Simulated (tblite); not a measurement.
# IPEA1-xTB run of B2H4SO (SMILES BB(O)S)

What is the vertical singlet–triplet gap of B2H4SO at IPEA1-xTB? 

The calculation is run with tblite 0.8.0.

20 further runs of the same task are left out: 20 set aside as unsound or not needed.

## 1. The structure to begin with

The species is B2H4SO (8 atoms), meant as a singlet with charge 0. As SMILES, `BB(O)S`. The shape is that of a GFN2-xTB optimisation. This is one conformer, not always the lowest.

Bond lengths: B1–B2 1.644 Å, B2–O3 1.328 Å, B2–S4 1.860 Å, B1–H5 1.171 Å, B1–H6 1.172 Å, O3–H7 0.959 Å, S4–H8 1.327 Å. Angles: B1–B2–O3 131.5°, B1–B2–S4 110.3°, O3–B2–S4 118.2°, B2–B1–H5 121.8°, B2–B1–H6 121.7°, B2–O3–H7 119.7°, B2–S4–H8 97.9°, H5–B1–H6 115.7°.

## 2. Energy and forces at IPEA1-xTB

Input file job.py:

```python
"""IPEA1-xTB energy and gradient"""
import json
import numpy as np
from tblite.interface import Calculator
from tblite.interface import symbols_to_numbers

geometry = """
B      0.128650     1.259040     0.027750
B      0.345370    -0.367030     0.142710
O      1.377010    -1.090220     0.562940
S     -1.177200    -1.262660    -0.441200
H      0.325460     1.838800    -0.970380
H     -0.410590     1.868930     0.870850
H      1.318990    -2.047920     0.558140
H     -1.907680    -0.198930    -0.750810
"""
lines = [l.split() for l in geometry.strip().splitlines()]
symbols = [l[0] for l in lines]
numbers = np.array(symbols_to_numbers(symbols))
positions = np.array([l[1:4] for l in lines], float) / 0.5291772

tb = Calculator("IPEA1-xTB", numbers, positions, charge=0, uhf=0)
tb.set("verbosity", 0)
tb.set("accuracy", 0.1)
tb.add("spin-polarization", 1.0)
result = tb.singlepoint()

print(f"E(total): {result.get('energy') * 27.211386:.8f} eV")
eps = np.atleast_2d(result.get("orbital-energies")) * 27.211386
occ = np.atleast_2d(result.get("orbital-occupations"))
filled = occ.sum(axis=0) if eps.shape[0] == 1 else occ[0]
homo = np.nonzero(filled > 0.5)[0].max()
print("  MO   occupation   energy/eV")
for i in range(max(0, homo - 4), min(eps.shape[1], homo + 5)):
    print(f"{i + 1:4d} {filled[i]:10.4f} {eps[0, i]:12.4f}")
mu = result.get("dipole") * 2.541746
print(f"|mu|: {np.linalg.norm(mu):.4f} D, components " + " ".join(f"{c:.4f}" for c in mu))
q = result.get("charges")
g = result.get("gradient")
print("atom     charge      dE/dx        dE/dy        dE/dz   (Eh/bohr)")
for i, s in enumerate(symbols):
    print(f"{s:<2}{i + 1:<3} {q[i]:9.4f} {g[i, 0]:12.7f} {g[i, 1]:12.7f} {g[i, 2]:12.7f}")
print(f"gradient norm {np.linalg.norm(g):.6f} Eh/bohr")
out = {k: np.asarray(result.get(k)).tolist() for k in ("energy", "gradient", "charges", "dipole", "orbital-energies", "orbital-occupations")}
out.update(symbols=symbols, positions=(positions * 0.529177210903).tolist())
json.dump(out, open("results.json", "w"))
```

Command:

```
python job.py
```

The log of the run:

```text
E(total): -379.88081720 eV
  MO   occupation   energy/eV
   7     1.0000     -15.3367
   8     1.0000     -14.8575
   9     1.0000     -14.7500
  10     1.0000     -12.7811
  11     1.0000     -12.1595
  12     0.0000      -8.6179
  13     0.0000      -6.8474
  14     0.0000      -5.7283
  15     0.0000      -5.5444
|mu|: 1.2893 D, components -0.5457 -1.1515 -0.1959
atom     charge      dE/dx        dE/dy        dE/dz   (Eh/bohr)
B 1     -0.0510    0.0020406   -0.0039718    0.0002125
B 2      0.0356   -0.0132136    0.0256078   -0.0057031
O 3     -0.2609    0.0126552   -0.0094062    0.0051330
S 4     -0.1603   -0.0025101   -0.0161050   -0.0006112
H 5      0.0044   -0.0012415   -0.0080031    0.0124801
H 6      0.0044    0.0072120   -0.0080389   -0.0091709
H 7      0.2779   -0.0033591    0.0118206   -0.0015296
H 8      0.1499   -0.0015835    0.0080965   -0.0008108
gradient norm 0.045476 Eh/bohr
```

Run time: 0.24 s. Hardware: 1 thread of Intel Xeon at 2.70GHz, shared host.

## 3. The triplet, same level

Input file run.py:

```python
import json
import numpy as np
from tblite.interface import Calculator

symbols = ["B", "B", "O", "S", "H", "H", "H", "H"]
numbers = np.array([5, 5, 8, 16, 1, 1, 1, 1])
positions = np.array([
    [0.128650, 1.259040, 0.027750],
    [0.345370, -0.367030, 0.142710],
    [1.377010, -1.090220, 0.562940],
    [-1.177200, -1.262660, -0.441200],
    [0.325460, 1.838800, -0.970380],
    [-0.410590, 1.868930, 0.870850],
    [1.318990, -2.047920, 0.558140],
    [-1.907680, -0.198930, -0.750810],
]) / 0.52917721

calculator = Calculator("IPEA1-xTB", numbers, positions, charge=0, uhf=2)
calculator.set("verbosity", 0)
calculator.set("accuracy", 0.1)
calculator.add("spin-polarization", 1.0)
result = calculator.singlepoint()

print(f"Energy: {result.get('energy') * 2625.4996:.8f} kJ/mol")
eps = np.atleast_2d(result.get("orbital-energies")) * 27.211386
occ = np.atleast_2d(result.get("orbital-occupations"))
filled = occ.sum(axis=0) if eps.shape[0] == 1 else occ[0]
homo = np.nonzero(filled > 0.5)[0].max()
print("  MO   occupation   energy/eV")
for i in range(max(0, homo - 4), min(eps.shape[1], homo + 5)):
    print(f"{i + 1:4d} {filled[i]:10.4f} {eps[0, i]:12.4f}")
mu = result.get("dipole") * 2.541746
print(f"|mu|: {np.linalg.norm(mu):.4f} D, components " + " ".join(f"{c:.4f}" for c in mu))
q = result.get("charges")
g = result.get("gradient")
print("atom     charge      dE/dx        dE/dy        dE/dz   (Eh/bohr)")
for i, s in enumerate(symbols):
    print(f"{s:<2}{i + 1:<3} {q[i]:9.4f} {g[i, 0]:12.7f} {g[i, 1]:12.7f} {g[i, 2]:12.7f}")
print(f"gradient norm {np.linalg.norm(g):.6f} Eh/bohr")
out = {k: np.asarray(result.get(k)).tolist() for k in ("energy", "gradient", "charges", "dipole", "orbital-energies", "orbital-occupations")}
out.update(symbols=symbols, positions=(positions * 0.529177210903).tolist())
json.dump(out, open("results.json", "w"))
```

Command:

```
python run.py
```

The log of the run:

```text
Energy: -36241.83040040 kJ/mol
  MO   occupation   energy/eV
   8     1.0000     -15.0427
   9     1.0000     -14.2121
  10     1.0000     -13.0947
  11     1.0000     -13.0633
  12     1.0000      -8.1947
  13     0.0000      -6.6885
  14     0.0000      -5.9270
  15     0.0000      -5.7666
  16     0.0000      -4.7839
|mu|: 4.1031 D, components -1.8638 -3.5918 -0.6787
atom     charge      dE/dx        dE/dy        dE/dz   (Eh/bohr)
B 1     -0.2281   -0.0083233   -0.0216190   -0.0036604
B 2      0.0807   -0.0460343    0.0338389   -0.0186974
O 3     -0.2625    0.0467469   -0.0341680    0.0190811
S 4     -0.0240    0.0156490   -0.0043061    0.0061398
H 5      0.0022   -0.0060089    0.0011596    0.0158554
H 6      0.0017    0.0064271    0.0009445   -0.0150293
H 7      0.2631   -0.0095097    0.0108710   -0.0038887
H 8      0.1670    0.0010533    0.0132791    0.0001994
gradient norm 0.095603 Eh/bohr
```

Run time: 0.2 s. Hardware: 1 thread of Intel Xeon at 2.70GHz, shared host.

## 4. What came out

Level: IPEA1-xTB.

| quantity | value |
| --- | --- |
| singlet: total energy | -13.96036 Eh |
| singlet: dipole moment | 1.29 D |
| singlet: HOMO energy | -12.16 eV |
| singlet: LUMO energy | -8.62 eV |
| singlet: HOMO–LUMO gap | 3.54 eV |
| singlet: largest force on an atom | 1.511 eV/Å |
| triplet: total energy | -13.80378 Eh |
| triplet: dipole moment | 4.10 D |
| triplet: HOMO energy (as the program lists it) | -8.19 eV |
| triplet: LUMO energy (as the program lists it) | -6.69 eV |
| triplet: largest force on an atom | 3.135 eV/Å |
| vertical energy of the triplet above the singlet | 4.261 eV |

What this shows: At this shape the triplet lies 4.26 eV (411 kJ/mol) above the singlet. The largest force (singlet) is 1.51 eV/Å: the shape isn't a stationary point for this species at this level. Mulliken charges (singlet) run from -0.26 on O3 to +0.28 on H7. Mulliken charges (triplet) run from -0.26 on O3 to +0.26 on H7.
